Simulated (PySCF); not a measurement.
# C3H2F4 (SMILES C=C(F)C(F)(F)F) at 6 levels

We compute a comparison of 6 runs (HF/3-21G, B3LYP/6-31G*, M06-2X/cc-pVDZ, PBE0/def2-SVP, PBE/6-311+G**) of C3H2F4. Input form: a Python script.

The calculation is run with PySCF 2.14.0.

## (1) The molecule

C3H2F4: 9 atoms, total charge 0, spin state singlet. SMILES: `C=C(F)C(F)(F)F`. The shape is that of a PBE0-D4/def2-TZVP optimisation.

Bond lengths: C1–C2 1.315 Å, C2–F3 1.331 Å, C2–C4 1.505 Å, C4–F5 1.335 Å, C4–F6 1.332 Å, C4–F7 1.335 Å, C1–H8 1.082 Å, C1–H9 1.079 Å. Some angles: C1–C2–F3 123.0°, C1–C2–C4 125.9°, F3–C2–C4 111.1°, C2–C4–F5 110.9°, C2–C4–F6 111.2°, C2–C4–F7 110.9°, F5–C4–F6 108.1°, F5–C4–F7 107.4°, F6–C4–F7 108.1°, C2–C1–H8 120.5°.

## (2) Energy and forces at HF/3-21G (run 1)

job.py

```python
import pyscf.grad
from pyscf import gto

mol = gto.Mole()
mol.atom = '''
C      0.267018    -1.780500     2.028810
C     -0.065573    -0.993429    -0.305569
F     -0.426700    -2.556988    -2.241215
C     -0.095431     1.718328    -1.162560
F     -2.303387     2.299419    -2.237814
F      0.270798     3.287557     0.770252
F      1.711336     2.142949    -2.872006
H      0.257192    -3.778318     2.460423
H      0.552178    -0.426511     3.527741
'''
mol.verbose = 4
mol.basis = '3-21g'
mol.unit = 'bohr'
mol.spin = 0
mol.charge = 0
mol.max_memory = 1860
mol.build()

myscf = mol.RHF()
myscf.conv_tol = 1e-10
myscf.kernel()
if not myscf.converged:
    myscf = myscf.newton().run(myscf.mo_coeff, myscf.mo_occ)

etot = myscf.e_tot
print('E(%s) = %.9f' % ('HF', etot))
grad = myscf.Gradients().kernel()
dip = myscf.dip_moment()
pop, q = myscf.mulliken_pop()
```

Run with:

```sh
OMP_NUM_THREADS=1 python job.py
```

Standard output:

```text
PySCF version 2.14.0

[... 67 lines left out ...]
converged SCF energy = -509.72426856245
[... 12 lines left out ...]
Dipole moment(X, Y, Z, Debye):  0.33587, -1.21358,  2.45133
[... 77 lines left out ...]
charge of    8H =      0.27161
```

Run time: 4.2 s. Hardware: 1 thread of Intel Xeon at 2.70GHz, shared host; peak memory 0.14 GiB.

## (3) Energy and gradient at B3LYP/6-31G(d) (spherical functions) (run 2)

run.py

```python
from pyscf import gto, dft

mol = gto.M(
    atom='''
C    0.141300  -0.942200   1.073600
C   -0.034700  -0.525700  -0.161700
F   -0.225800  -1.353100  -1.186000
C   -0.050500   0.909300  -0.615200
F   -1.218900   1.216800  -1.184200
F    0.143300   1.739700   0.407600
F    0.905600   1.134000  -1.519800
H    0.136100  -1.999400   1.302000
H    0.292200  -0.225700   1.866800
''',
    max_memory=1860,
    verbose=4,
    basis='6-31g*',
    spin=0,
)

mf = dft.RKS(mol)
mf.xc = 'b3lyp'
mf.conv_tol = 1e-10
mf.grids.level = 5
mf.kernel()
if not mf.converged:
    mf = mf.newton().run(mf.mo_coeff, mf.mo_occ)

e_final = mf.e_tot
print('E = %.10f Eh' % e_final)
grad = mf.nuc_grad_method().kernel()
dip = mf.dip_moment()
pop, q = mf.mulliken_pop()
```

Run with:

```sh
OMP_NUM_THREADS=1 python run.py
```

Standard output:

```text
PySCF version 2.14.0

[... 79 lines left out ...]
converged SCF energy = -514.847880079928
[... 13 lines left out ...]
Dipole moment(X, Y, Z, Debye):  0.21203, -0.85252,  1.56622
[... 112 lines left out ...]
charge of    8H =      0.18465
```

It took 46 s on 1 thread of Intel Xeon at 2.70GHz, shared host; peak memory 1 GiB.

Runs 3 to 4 aren't shown in full; the table further down has their settings and results.

## (4) Energy and gradient at B3LYP/6-31G(d) (Cartesian functions) (run 5)

calc.py

```python
import pyscf.grad
from pyscf import gto, dft

mol = gto.Mole()
mol.atom = [
    ('C', (0.141300, -0.942200, 1.073600)),
    ('C', (-0.034700, -0.525700, -0.161700)),
    ('F', (-0.225800, -1.353100, -1.186000)),
    ('C', (-0.050500, 0.909300, -0.615200)),
    ('F', (-1.218900, 1.216800, -1.184200)),
    ('F', (0.143300, 1.739700, 0.407600)),
    ('F', (0.905600, 1.134000, -1.519800)),
    ('H', (0.136100, -1.999400, 1.302000)),
    ('H', (0.292200, -0.225700, 1.866800)),
]
mol.cart = True
mol.charge = 0
mol.verbose = 3
mol.basis = '6-31g*'
mol.max_memory = 1860
mol.build()

mf = dft.RKS(mol)
mf.xc = 'b3lyp'
mf.conv_tol = 1e-10
mf.grids.level = 5
mf.kernel()
if not mf.converged:
    mf = mf.newton().run(mf.mo_coeff, mf.mo_occ)

etot = mf.e_tot
print('Final energy', etot)
grad = mf.Gradients().kernel()
dip = mf.dip_moment()
pop, q = mf.mulliken_pop()
```

Run with:

```sh
OMP_NUM_THREADS=1 python calc.py
```

Standard output:

```text
converged SCF energy = -514.853404060504
Final energy -514.8534040605037
[... 8 lines left out ...]
Dipole moment(X, Y, Z, Debye):  0.21219, -0.85234,  1.56721
[... 119 lines left out ...]
charge of    8H =      0.18485
```

Run time: 50 s. Hardware: 1 thread of Intel Xeon at 2.70GHz, shared host; peak memory 1.1 GiB.

## (5) Energy and gradient at PBE/6-311+G(d,p) (run 6)

job.py

```python
import pyscf.grad
from pyscf import gto, dft

system = gto.Mole()
system.atom = '''
C        0.141300      -0.942200       1.073600
C       -0.034700      -0.525700      -0.161700
F       -0.225800      -1.353100      -1.186000
C       -0.050500       0.909300      -0.615200
F       -1.218900       1.216800      -1.184200
F        0.143300       1.739700       0.407600
F        0.905600       1.134000      -1.519800
H        0.136100      -1.999400       1.302000
H        0.292200      -0.225700       1.866800
'''
system.spin = 0
system.max_memory = 1860
system.verbose = 4
system.basis = '6-311+g**'
system.charge = 0
system.build()

mf = dft.RKS(system, xc='pbe')
mf.conv_tol = 1e-10
mf.grids.level = 5
mf.kernel()
if not mf.converged:
    mf = mf.newton().run(mf.mo_coeff, mf.mo_occ)

e_tot = mf.e_tot
print('Final energy', e_tot)
grad = mf.Gradients().kernel()
mf.analyze()
```

Run with:

```sh
OMP_NUM_THREADS=1 python job.py
```

Standard output:

```text
PySCF version 2.14.0

[... 104 lines left out ...]
Two-electron Energy =                  527.066113412833261
[... 22 lines left out ...]
MO #19  energy= -0.44629617162564  occ= 2
[... 20 lines left out ...]
MO #40  energy= 0.105884301202679  occ= 0
[... 20 lines left out ...]
MO #61  energy= 0.356929333526765  occ= 0
[... 20 lines left out ...]
MO #82  energy= 1.10194161274875   occ= 0
[... 20 lines left out ...]
MO #103 energy= 1.72189118235379   occ= 0
[... 20 lines left out ...]
MO #124 energy= 3.1167597141848    occ= 0
[... 20 lines left out ...]
MO #145 energy= 4.73726349937399   occ= 0
[... 20 lines left out ...]
MO #166 energy= 66.3576703596278   occ= 0
[... 178 lines left out ...]
Dipole moment(X, Y, Z, Debye):  0.24945, -1.03507,  1.85220
```

It took 1.9 min on 1 thread of Intel Xeon at 2.70GHz, shared host; peak memory 2.1 GiB.

## (6) All runs side by side

```tsv
run	level	integration grid	Cartesian functions	energy (Eh)	dipole moment (D)	HOMO energy (eV)	LUMO energy (eV)	wall time
1	HF/3-21G	–	no	-509.724269	2.76	-11.52	3.57	4.2 s
2	B3LYP/6-31G* (spherical functions)	5	no	-514.847880	1.80	-7.85	-0.35	46 s
3	M06-2X/cc-pVDZ	5	no	-514.728057	2.02	-9.69	0.58	71 s
4	PBE0/def2-SVP	5	no	-513.968474	2.00	-8.46	-0.52	44 s
5	B3LYP/6-31G* (Cartesian functions)	5	yes	-514.853404	1.80	-7.86	-0.35	50 s
6	PBE/6-311+G**	5	no	-514.513405	2.14	-7.35	-1.90	1.9 min
```

## (7) Summary of results

| quantity | value |
| --- | --- |
| run 6: total energy | -514.51340 Eh |
| run 6: dipole moment | 2.14 D |
| run 6: HOMO energy | -7.35 eV |
| run 6: LUMO energy | -1.90 eV |
| run 6: HOMO–LUMO gap | 5.45 eV |
| run 6: largest force on an atom | 1.153 eV/Å |

In words: The dipole moment (its size) runs from 1.80 D (B3LYP/6-31G*) to 2.76 D (HF/3-21G). The two ends differ in method and basis. The HOMO–LUMO gap runs from 5.45 eV (PBE/6-311+G**) to 15.08 eV (HF/3-21G). Totals of different functionals can't be ranked against each other. All runs together took 5.5 min, the longest 1.9 min.
